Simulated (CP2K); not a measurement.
# CH5BOSi (SMILES B[SiH2]C=O) at AM1

What is the vertical singlet–triplet gap of CH5BOSi at AM1? 

The results are computed with CP2K 2026.2.

2 further runs of the same task are left out: 1 that didn't finish, 1 set aside as unsound or not needed.

### Step 1. Starting point

CH5BOSi: 9 atoms, total charge 0, spin state singlet. SMILES: `B[SiH2]C=O`. Geometry: relaxed at PBE0-D4/def2-TZVP. This is one conformer, not always the lowest.

Bond lengths: B1–Si2 2.006 Å, Si2–C3 1.933 Å, C3–O4 1.202 Å, B1–H5 1.196 Å, B1–H6 1.194 Å, Si2–H7 1.484 Å, Si2–H8 1.495 Å, C3–H9 1.118 Å. Some angles: B1–Si2–C3 108.4°, Si2–C3–O4 123.6°, B1–Si2–H7 117.0°, B1–Si2–H8 106.3°, C3–Si2–H7 108.9°, C3–Si2–H8 105.6°, Si2–B1–H5 119.1°, Si2–B1–H6 123.0°, Si2–C3–H9 116.8°, O4–C3–H9 119.6°.

### Step 2. A single-point energy at AM1

Contents of molecule.xyz:

```xyz
9

B     -0.950100     0.850000    -1.073100
Si     0.610800    -0.206000    -0.386500
C      0.330600    -0.553700     1.494500
O      1.022800    -0.098400     2.365800
H     -2.057600     0.518200    -0.767000
H     -0.828800     1.799400    -1.786900
H      1.958100     0.387600    -0.570700
H      0.542000    -1.540900    -1.055900
H     -0.539200    -1.202400     1.762900
```

Contents of qs.inp:

```
&GLOBAL
    PROJECT qs
    RUN_TYPE ENERGY
    PRINT_LEVEL MEDIUM
&END GLOBAL
&FORCE_EVAL
    METHOD Quickstep
    &DFT
        &QS
            METHOD AM1
            EPS_DEFAULT 1.0E-10
            &SE
                &COULOMB
                    CUTOFF [angstrom] 50
                    RC_RANGE [angstrom] 0
                &END COULOMB
                &EXCHANGE
                    CUTOFF [angstrom] 50
                    RC_RANGE [angstrom] 0
                &END EXCHANGE
            &END SE
        &END QS
        &POISSON
            PERIODIC NONE
            POISSON_SOLVER ANALYTIC
        &END POISSON
        &SCF
            SCF_GUESS ATOMIC
            EPS_SCF 1.0E-07
            MAX_SCF 80
            ADDED_MOS 4
            &DIAGONALIZATION
                ALGORITHM STANDARD
            &END DIAGONALIZATION
            &MIXING
                METHOD DIRECT_P_MIXING
                ALPHA 0.4
            &END MIXING
        &END SCF
        &PRINT
            &MOMENTS
                PERIODIC F
                REFERENCE COM
                MAX_MOMENT 1
            &END MOMENTS
            &MO ON
                ENERGIES T
                OCCUPATION_NUMBERS T
                NDIGITS 6
                &EACH
                    QS_SCF 0
                &END EACH
                ADD_LAST NUMERIC
            &END MO
            &HIRSHFELD OFF
            &END HIRSHFELD
        &END PRINT
    &END DFT
    &SUBSYS
        &CELL
            ABC 20 19.3 20.2
            PERIODIC NONE
        &END CELL
        &TOPOLOGY
            COORD_FILE_NAME molecule.xyz
            COORD_FILE_FORMAT XYZ
            &CENTER_COORDINATES
            &END CENTER_COORDINATES
        &END TOPOLOGY
    &END SUBSYS
&END FORCE_EVAL
```

Launch:

```
$ OMP_NUM_THREADS=1 cp2k.psmp -i qs.inp -o qs.out
```

The log of the run:

```text
CP2K| version string:                                       CP2K version 2026.2
[...]
 GLOBAL| Method name                                                        CP2K
[...]
 GLOBAL| Run type                                                         ENERGY
[...]
                             - Atoms:                                          9
[...]
                             - Spherical basis functions:                     21
[...]
 Number of electrons:                                                         22
[...]
     1 P_Mix/Diag. 0.40E+00    0.0     0.75231065       -19.2233041152 -1.92E+01
[...]
    26 DIIS/Diag.  0.84E-07    0.0     0.00000008       -24.5677262637 -3.20E-14
  *** SCF run converged in    26 steps ***
  Core-core repulsion energy [eV]:                           1113.87654891131820
  Core Hamiltonian energy [eV]:                             -1030.33660897333789
  Two-electron integral energy [eV]:                        -1504.12353956652760
  Electronic energy [eV]:                                   -1782.39837875660146
  Total energy [eV]:                                         -668.52182984528338
  Atomic reference energy [eV]:                               668.49119493163244
  Heat of formation [kcal/mol]:                                -0.70645794754617
[...]
 SE_DIPOLE| Moment [Debye]          1.25196967       0.50105799       1.81876574
 SE_DIPOLE| Derivative [a.u.]       0.00000000       0.00000000       0.00000000
 ENERGY| Total FORCE_EVAL ( QS ) energy [hartree]            -24.567726263734659
[...]
```

It took 1.2 s on 1 thread of Intel Xeon at 2.70GHz, shared host; peak memory 0.18 GiB.

### Step 3. The triplet

molecule.xyz is that of step 2.

Contents of calc.inp:

```
&GLOBAL
  PROJECT_NAME calc
  RUN_TYPE ENERGY
  PRINT_LEVEL MEDIUM
&END GLOBAL
&FORCE_EVAL
  METHOD Quickstep
  &DFT
    MULTIPLICITY 3
    UNRESTRICTED_KOHN_SHAM T
    &QS
      METHOD AM1
      EPS_DEFAULT 1.0E-10
      &SE
        &COULOMB
          CUTOFF [angstrom] 50
          RC_RANGE [angstrom] 0
        &END COULOMB
        &EXCHANGE
          CUTOFF [angstrom] 50
          RC_RANGE [angstrom] 0
        &END EXCHANGE
      &END SE
    &END QS
    &POISSON
      PERIODIC NONE
      POISSON_SOLVER ANALYTIC
    &END POISSON
    &SCF
      SCF_GUESS ATOMIC
      EPS_SCF 1.0E-07
      MAX_SCF 80
      ADDED_MOS 4
      &DIAGONALIZATION
        ALGORITHM STANDARD
      &END DIAGONALIZATION
      &MIXING
        METHOD DIRECT_P_MIXING
        ALPHA 0.4
      &END MIXING
    &END SCF
    &PRINT
      &MOMENTS
        PERIODIC F
        REFERENCE COM
        MAX_MOMENT 1
      &END MOMENTS
      &MO ON
        ENERGIES T
        OCCUPATION_NUMBERS T
        NDIGITS 6
        &EACH
          QS_SCF 0
        &END EACH
        ADD_LAST NUMERIC
      &END MO
      &HIRSHFELD OFF
      &END HIRSHFELD
    &END PRINT
  &END DFT
  &SUBSYS
    &CELL
      ABC 20 19.3 20.2
      PERIODIC NONE
    &END CELL
    &TOPOLOGY
      COORD_FILE_NAME molecule.xyz
      COORD_FILE_FORMAT XYZ
      &CENTER_COORDINATES
      &END CENTER_COORDINATES
    &END TOPOLOGY
  &END SUBSYS
&END FORCE_EVAL
```

Launch:

```
$ OMP_NUM_THREADS=1 cp2k.psmp -i calc.inp > calc.out 2>&1
```

The log of the run:

```text
CP2K| version string:                                       CP2K version 2026.2
[...]
 GLOBAL| Method name                                                        CP2K
[...]
 GLOBAL| Run type                                                         ENERGY
[...]
                             - Atoms:                                          9
[...]
                             - Spherical basis functions:                     21
[...]
 Number of electrons:                                                         12
[...]
     1 P_Mix/Diag. 0.40E+00    0.0     0.39225305       -19.2233041152 -1.92E+01
[...]
    34 DIIS/Diag.  0.81E-07    0.0     0.00000008       -24.5018713975 -3.09E-13
  *** SCF run converged in    34 steps ***
  Core-core repulsion energy [eV]:                           1113.87654891131820
  Core Hamiltonian energy [eV]:                             -1026.56491056890354
  Two-electron integral energy [eV]:                        -1508.08293228771595
  Electronic energy [eV]:                                   -1780.60637671276163
  Total energy [eV]:                                         -666.72982780144332
  Atomic reference energy [eV]:                               668.49119493163244
  Heat of formation [kcal/mol]:                                40.61809417342547
[...]
 SE_DIPOLE| Moment [Debye]          1.10825881       0.36205414       1.88664405
 SE_DIPOLE| Derivative [a.u.]       0.00000000       0.00000000       0.00000000
 ENERGY| Total FORCE_EVAL ( QS ) energy [hartree]            -24.501871397503432
[...]
```

Wall time 1.2 s (1 thread of Intel Xeon at 2.70GHz, shared host); peak memory 0.19 GiB.

### Step 4. What came out

Level: AM1.

```
                                        quantity          value
                           singlet: total energy   -24.56773 Eh
                          singlet: dipole moment         2.26 D
                            singlet: HOMO energy       -9.83 eV
                            singlet: LUMO energy        0.14 eV
                          singlet: HOMO–LUMO gap        9.97 eV
                      singlet: heat of formation  -0.7 kcal/mol
                           triplet: total energy   -24.50187 Eh
                          triplet: dipole moment         2.22 D
     triplet: HOMO energy (highest over α and β)       -8.02 eV
      triplet: LUMO energy (lowest over α and β)       -1.24 eV
                      triplet: heat of formation  40.6 kcal/mol
vertical energy of the triplet above the singlet       1.792 eV
```

What this shows: At this shape the triplet lies 1.79 eV (41 kcal/mol) above the singlet.
